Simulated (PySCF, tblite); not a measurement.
**C5H7BrNO2+: geometry, infrared bands and NMR shifts**

Wanted: the infrared bands and NMR shifts of C5H7BrNO2+ (`COC[n+]1ccoc1Br`), by calculation.

Computed with tblite 0.8.0 and PySCF 2.14.0, with density-fitted response routines of our own, on a single molecule in the gas phase. Atoms are numbered from 0 throughout.

### Step 1. Starting geometry

16 atoms, charge 1, multiplicity 1; geometry from: force field or distance geometry start.

Bonds of the start (Å): C0–O1 1.41, O1–C2 1.44, C2–N3 1.43, N3–C4 1.38, C4–C5 1.38, C5–O6 1.38, O6–C7 1.37, C7–Br8 1.93, C7–N3 1.32, C0–H9 1.10, C0–H10 1.10, C0–H11 1.09, C2–H12 1.10, C2–H13 1.09, C4–H14 1.09, C5–H15 1.09.

### Step 2. Geometry optimisation with GFN2-xTB

Job settings and geometry (Å):

```
{"job": {"kind": "relax", "xc": "GFN2-xTB", "basis": "xTB"}, "charge": 1, "multiplicity": 1}
C     -2.583600     0.501100    -0.621200
O     -1.176900     0.413400    -0.603800
C     -0.692400    -0.111900     0.643000
N      0.727500    -0.211400     0.540200
C      1.637800     0.744800     0.947700
C      2.892400     0.251900     0.637200
O      2.780600    -0.988800     0.052000
C      1.429200    -1.200200     0.024200
Br     0.698800    -2.809800    -0.744200
H     -2.949000     1.172500     0.174400
H     -3.045800    -0.488300    -0.507100
H     -2.895200     0.911800    -1.586400
H     -1.153500    -1.083300     0.865700
H     -0.955100     0.577600     1.451900
H      1.371200     1.705200     1.387200
H      3.906300     0.624500     0.763900
```

Started as:

```console
OMP_NUM_THREADS=1 python probes_run.py task.json out
```

The driver reads the jobs from task.json and runs them one after another.

Standard output:

```text
step      E/eV     max force
  0    -787.78176    3.440
  1    -788.01764    1.035
  2    -788.05331    0.628
  3    -788.07098    0.399
  4    -788.08438    0.303
  5    -788.08796    0.135
  6    -788.08929    0.117
  7    -788.09092    0.135
  8    -788.09220    0.110
  9    -788.09298    0.064
 10    -788.09341    0.051
 11    -788.09377    0.054
 12    -788.09420    0.063
 13    -788.09480    0.069
 14    -788.09559    0.092
 15    -788.09650    0.105
 16    -788.09737    0.080
 17    -788.09812    0.080
 18    -788.09877    0.077
 19    -788.09940    0.064
 20    -788.10008    0.068
 21    -788.10082    0.072
 22    -788.10160    0.086
 23    -788.10236    0.081
 24    -788.10303    0.056
 25    -788.10357    0.054
 26    -788.10399    0.055
 27    -788.10433    0.046
 28    -788.10460    0.040
 29    -788.10483    0.037
 30    -788.10508    0.046
 31    -788.10533    0.045
 32    -788.10555    0.034
 33    -788.10573    0.028
 34    -788.10587    0.030
 35    -788.10599    0.029
 36    -788.10609    0.029
 37    -788.10616    0.022
 38    -788.10622    0.020
 39    -788.10629    0.022
 40    -788.10637    0.024
 41    -788.10644    0.021
 42    -788.10651    0.021
 43    -788.10658    0.021
 44    -788.10668    0.029
 45    -788.10684    0.035
 46    -788.10705    0.036
 47    -788.10727    0.039
 48    -788.10753    0.046
 49    -788.10789    0.050
 50    -788.10848    0.065
 51    -788.10938    0.090
 52    -788.11053    0.107
 53    -788.11197    0.124
 54    -788.11366    0.145
 55    -788.11504    0.101
 56    -788.11124    0.284
 57    -788.11697    0.084
 58    -788.11790    0.076
 59    -788.12004    0.171
 60    -788.12128    0.139
 61    -788.12448    0.091
 62    -788.12610    0.093
 63    -788.12623    0.102
 64    -788.12726    0.055
 65    -788.12758    0.051
 66    -788.12847    0.051
 67    -788.12870    0.048
 68    -788.12904    0.031
 69    -788.12915    0.029
 70    -788.12926    0.026
 71    -788.12937    0.026
 72    -788.12949    0.023
 73    -788.12957    0.020
 74    -788.12963    0.017
 75    -788.12967    0.014
 76    -788.12970    0.012
 77    -788.12972    0.012
 78    -788.12975    0.015
 79    -788.12979    0.017
 80    -788.12983    0.015
 81    -788.12987    0.018
 82    -788.12991    0.019
 83    -788.12995    0.016
 84    -788.13001    0.021
 85    -788.13008    0.023
 86    -788.13016    0.021
 87    -788.13024    0.019
 88    -788.13032    0.020
 89    -788.13038    0.019
 90    -788.13042    0.018
 91    -788.13045    0.017
 92    -788.13049    0.021
 93    -788.13055    0.026
 94    -788.13063    0.025
 95    -788.13070    0.025
 96    -788.13075    0.022
 97    -788.13079    0.022
 98    -788.13085    0.023
 99    -788.13096    0.023
100    -788.13106    0.024
101    -788.13116    0.026
102    -788.13126    0.030
103    -788.13139    0.029
104    -788.13155    0.025
105    -788.13169    0.020
106    -788.13178    0.022
107    -788.13184    0.019
108    -788.13187    0.016
109    -788.13189    0.013
110    -788.13191    0.010
```

Relaxation path: (not every step is listed)

```
step  energy from step 0 (eV)  largest force (eV/Å)
   0                   0.0000                3.4398
   1                  -0.2359                1.0354
   2                  -0.2716                0.6278
   3                  -0.2892                0.3988
   4                  -0.3026                0.3026
   5                  -0.3062                0.1354
   6                  -0.3075                0.1167
   7                  -0.3092                0.1349
   8                  -0.3104                0.1099
  17                  -0.3164                0.0805
  26                  -0.3222                0.0547
  35                  -0.3242                0.0289
  44                  -0.3249                0.0289
  53                  -0.3302                0.1239
  62                  -0.3443                0.0925
  71                  -0.3476                0.0259
  80                  -0.3481                0.0152
  89                  -0.3486                0.0191
  98                  -0.3491                0.0229
 105                  -0.3499                0.0205
 106                  -0.3500                0.0220
 107                  -0.3501                0.0193
 108                  -0.3501                0.0155
 109                  -0.3501                0.0131
 110                  -0.3501                0.0096
```

Close pairs (by a distance rule), those that changed most:

```
  bond  before (Å)  after (Å)  change (Å)
C7–Br8       1.927      1.826      -0.101
 O6–C7       1.368      1.306      -0.062
 O1–C2       1.437      1.389      -0.048
 C4–C5       1.383      1.354      -0.029
 C5–O6       1.376      1.349      -0.027
 C2–N3       1.427      1.451      +0.024
C4–H14       1.089      1.072      -0.017
 N3–C7       1.318      1.334      +0.016
```

The end geometry stands in the next job.

### Step 3. Harmonic vibrations with GFN2-xTB

Job settings and geometry (Å):

```
{"job": {"kind": "ir", "xc": "GFN2-xTB", "basis": "xTB"}, "charge": 1, "multiplicity": 1}
C     -2.590475     0.248224    -0.678382
O     -1.172160     0.220662    -0.582701
C     -0.694904     0.117207     0.717429
N      0.737261    -0.087153     0.600784
C      1.753872     0.642966     1.167527
C      2.908447     0.126303     0.683673
O      2.607222    -0.882764    -0.160071
C      1.306348    -0.989641    -0.199165
Br     0.458789    -2.257121    -1.203855
H     -2.999821     1.128819    -0.177618
H     -3.027164    -0.657532    -0.249805
H     -2.809416     0.295696    -1.741442
H     -1.141234    -0.744769     1.246060
H     -0.866964     1.030733     1.307250
H      1.579619     1.449297     1.852077
H      3.942982     0.368017     0.843019
```

Standard output:

```text
mode    cm-1     km/mol
  1      40.8      0.32
  2      64.6     12.04
  3     109.4      4.12
  4     170.6      0.74
  5     195.1      0.33
  6     223.4      9.43
  7     294.1      0.82
  8     327.2      1.56
  9     363.7      0.96
 10     451.7      2.29
 11     608.5      0.77
 12     642.8     21.04
 13     749.9      3.96
 14     802.1      2.87
 15     821.9     38.78
 16     881.8     12.78
 17     988.5     46.91
 18    1004.0      7.44
 19    1030.3     16.86
 20    1066.0     27.64
 21    1088.3      2.71
 22    1104.4     90.24
 23    1119.5      4.51
 24    1150.7     19.73
 25    1168.1      9.02
 26    1193.2      2.29
 27    1274.8     42.56
 28    1302.7      6.78
 29    1350.5     25.03
 30    1396.0      5.76
 31    1426.1     52.64
 32    1447.5     34.98
 33    1448.9     33.83
 34    1461.2     16.84
 35    1523.7     46.86
 36    2825.2      8.85
 37    2883.6     10.39
 38    2962.0     17.99
 39    2971.6     20.10
 40    3055.4      0.24
 41    3151.8     75.92
 42    3180.3     49.29
```

The strongest bands and the atoms that carry them (share of the mass-weighted mode):

```
cm⁻¹  km/mol                                 atoms
 822    38.8           H14 58 %, H15 22 %, C4 14 %
 988    46.9   C2 25 %, C0 22 %, O1 21 %, H11 20 %
1104    90.2             O1 48 %, C0 22 %, C2 18 %
1275    42.6                      C7 50 %, O6 34 %
1426    52.6  N3 29 %, C7 26 %, H12 14 %, H13 11 %
1524    46.9                      C4 42 %, C5 37 %
3152    75.9                              H15 82 %
3180    49.3                              H14 82 %
```

### Step 4. Shielding tensors: PBE0/pcSseg-1

Settings changed since step 3:

```diff
@@ -1,2 +1,2 @@
-{"job": {"kind": "ir", "xc": "GFN2-xTB", "basis": "xTB"}, "charge": 1, "multiplicity": 1}
+{"job": {"kind": "nmr", "xc": "PBE0", "basis": "pcSseg-1"}, "charge": 1, "multiplicity": 1}
 C     -2.590475     0.248224    -0.678382
```

With the program's defaults for keys left out, this is: GIAO PBE0/pcSseg-1 NMR shielding, non-relativistic, gas phase.

Standard output:

```text
coarse grid: 66016 points
cycle   1  E = -2972.5927937046  dE =  9.895e-01  |g| = 1.044e+00  |ddm| = 3.786e+00
cycle   2  E = -2972.3720614214  dE =  2.207e-01  |g| = 1.381e+00  |ddm| = 1.560e+00
cycle   3  E = -2972.7144388195  dE = -3.424e-01  |g| = 3.089e-01  |ddm| = 1.111e+00
cycle   4  E = -2972.7300797389  dE = -1.564e-02  |g| = 1.030e-01  |ddm| = 2.473e-01
cycle   5  E = -2972.7317577257  dE = -1.678e-03  |g| = 4.064e-02  |ddm| = 9.232e-02
cycle   6  E = -2972.7320751703  dE = -3.174e-04  |g| = 7.120e-03  |ddm| = 3.185e-02
cycle   7  E = -2972.7320817691  dE = -6.599e-06  |g| = 3.996e-03  |ddm| = 7.352e-03
cycle   8  E = -2972.7320852137  dE = -3.445e-06  |g| = 4.470e-04  |ddm| = 3.073e-03
final grid: 140128 points
cycle   9  E = -2972.7321421429  dE =  1.235e-08  |g| = 6.253e-04  |ddm| = 1.320e-03
cycle  10  E = -2972.7321419797  dE =  1.632e-07  |g| = 1.071e-03  |ddm| = 1.195e-03
cycle  11  E = -2972.7321422229  dE = -2.432e-07  |g| = 1.163e-04  |ddm| = 7.873e-04
cycle  12  E = -2972.7321422256  dE = -2.675e-09  |g| = 2.033e-05  |ddm| = 8.305e-05
cycle  13  E = -2972.7321422257  dE = -7.549e-11  |g| = 6.766e-06  |ddm| = 1.811e-05
converged SCF energy = -2972.7321422257

GIAO shielding tensors (ppm)
atom      isotropic    diamagn.    paramagn.     s11        s22        s33       span
  0 C      126.827     243.254    -116.427     95.123     99.537    185.821     90.698
  1 O      295.564     400.766    -105.202    229.797    297.117    359.778    129.981
  2 C      103.549     243.383    -139.834     80.263     94.385    135.999     55.736
  3 N       33.410     335.509    -302.100    -88.816     29.323    159.721    248.537
  4 C       54.423     249.093    -194.670    -25.149     57.297    131.120    156.268
  5 C       33.709     257.010    -223.300    -38.984     31.852    108.260    147.244
  6 O       -9.052     396.362    -405.414   -159.694    -97.147    229.685    389.379
  7 C       15.251     254.669    -239.418    -25.450      1.321     69.881     95.331
  8 Br    1755.689    3119.769   -1364.080   1026.936   1664.879   2575.252   1548.316
  9 H       27.839      27.407       0.431     23.479     25.073     34.965     11.486
 10 H       27.924      27.918       0.006     23.579     26.015     34.177     10.598
 11 H       27.201      27.732      -0.532     23.069     24.628     33.905     10.836
 12 H       26.128      29.862      -3.734     23.460     25.294     29.630      6.171
 13 H       26.047      30.071      -4.024     20.868     26.048     31.225     10.357
 14 H       23.883      28.587      -4.705     20.697     24.171     26.781      6.085
 15 H       23.276      27.607      -4.332     20.041     23.884     25.901      5.860
```

Run time: 57 s. Hardware: 1 thread of Intel Xeon Platinum 8259CL at 2.50GHz, shared host; peak memory 0.96 GiB.

Shifts follow as δ = σ(reference) − σ, with reference shieldings (ppm) from runs at the same level and on the same kind of geometry: ¹H TMS 31.72, ¹³C TMS 186.9, ¹⁵N NH3 267.7, ¹⁷O H2O 336.1, ⁷⁹Br HBr 2622. The references are single molecules in the gas phase, so shifts against H2O, NH3, PH3, H3PO4 or CFCl3 are not on the usual liquid scales and can be off by tens of ppm. Atoms listed in one row are averaged.

```
       atoms                                         environment  σ (ppm)  δ (ppm)
          C7                     aromatic carbon bearing bromine     15.3    171.7
          C5                 aromatic CH next to the ring oxygen     33.7    153.2
          C4                 aromatic CH next to a ring nitrogen     54.4    132.5
          C2                           sp3 CH2 bonded to N and O    103.5     83.4
          C0                           methyl carbon bonded to O    126.8     60.1
         H15  hydrogen on an aromatic CH next to the ring oxygen    23.28     8.44
         H14  hydrogen on an aromatic CH next to a ring nitrogen    23.88     7.83
    H12, H13            hydrogen on an sp3 CH2 bonded to N and O    26.09     5.63
H9, H10, H11             hydrogen on a methyl carbon bonded to O    27.65     4.06
          O6                                aromatic ring oxygen     -9.1    345.1
          O1                                        ether oxygen    295.6     40.5
          N3                              cationic ring nitrogen     33.4    234.3
         Br8                                 bromine bonded to C     1756      866
```

Charges from the same density, by scheme (e):

```
atoms  Mulliken    IAO  Hirshfeld  ESP fit
   C0     -0.05  -0.22      -0.02    -0.27
   O1     -0.52  -0.39      -0.14    -0.24
   C2      0.33   0.05       0.08    -0.12
   N3     -0.62  -0.03       0.03     0.49
   C4      0.17  -0.08       0.03    -0.49
   C5      0.13   0.04       0.08     0.32
   O6     -0.29  -0.15       0.00    -0.10
   C7      0.59   0.24       0.18    -0.11
  Br8      0.19   0.27       0.21     0.30
```

Mayer bond orders: C0–O1 0.87, O1–C2 0.98, C2–N3 0.82, N3–C4 1.08, C4–C5 1.68, C5–O6 1.03, O6–C7 1.19, C7–Br8 1.20, C7–N3 1.25.

Ring of atoms N3, C4, C5, O6, C7: NICS(0) -11.6, NICS(1) -9.1, NICS(1)zz -22.8 ppm (means of both faces).

### Step 5. Outcome

```
                                                              quantity                                value
                             strongest single infrared mode (GFN2-xTB)                 1104 cm⁻¹, 90 km/mol
                                          zero-point energy (GFN2-xTB)                        73.4 kcal/mol
                                ¹³C shifts against TMS (PBE0/pcSseg-1)  171.7, 153.2, 132.5, 83.4, 60.1 ppm
¹H shifts against TMS (PBE0/pcSseg-1, means over atoms taken as alike)           8.44, 7.83, 5.63, 4.06 ppm
                                ¹⁷O shifts against H2O (PBE0/pcSseg-1)                      345.1, 40.5 ppm
                                ¹⁵N shifts against NH3 (PBE0/pcSseg-1)                            234.3 ppm
                               ⁷⁹Br shifts against HBr (PBE0/pcSseg-1)                              866 ppm
```

Relaxing lowered the energy by 0.350 eV in 110 steps; the close pair that moved most is C7–Br8, from 1.927 to 1.826 Å. No mode is imaginary among the 42: a minimum at this level. The strongest single mode, at 1104 cm⁻¹, is spread over several atoms, O1, C0, C2 among them. Unscaled tight-binding wavenumbers are off by several per cent, some by more. Its intensities can rank the bands wrongly. C7 stands next to heavy halogen, whose spin-orbit shielding this run leaves out, so the computed shift lies too far downfield, most of all for carbon beside Br or I. At PBE0/pcSseg-1: Shielding is most anisotropic at Br8 (span 1548 ppm, paramagnetic term -1364 ppm). NICS(1)zz of -23 ppm above the planar ring from N3 marks a diatropic (aromatic) ring current. Spin-orbit coupling is left out, which matters for shieldings and couplings at and beside the heavy atoms.
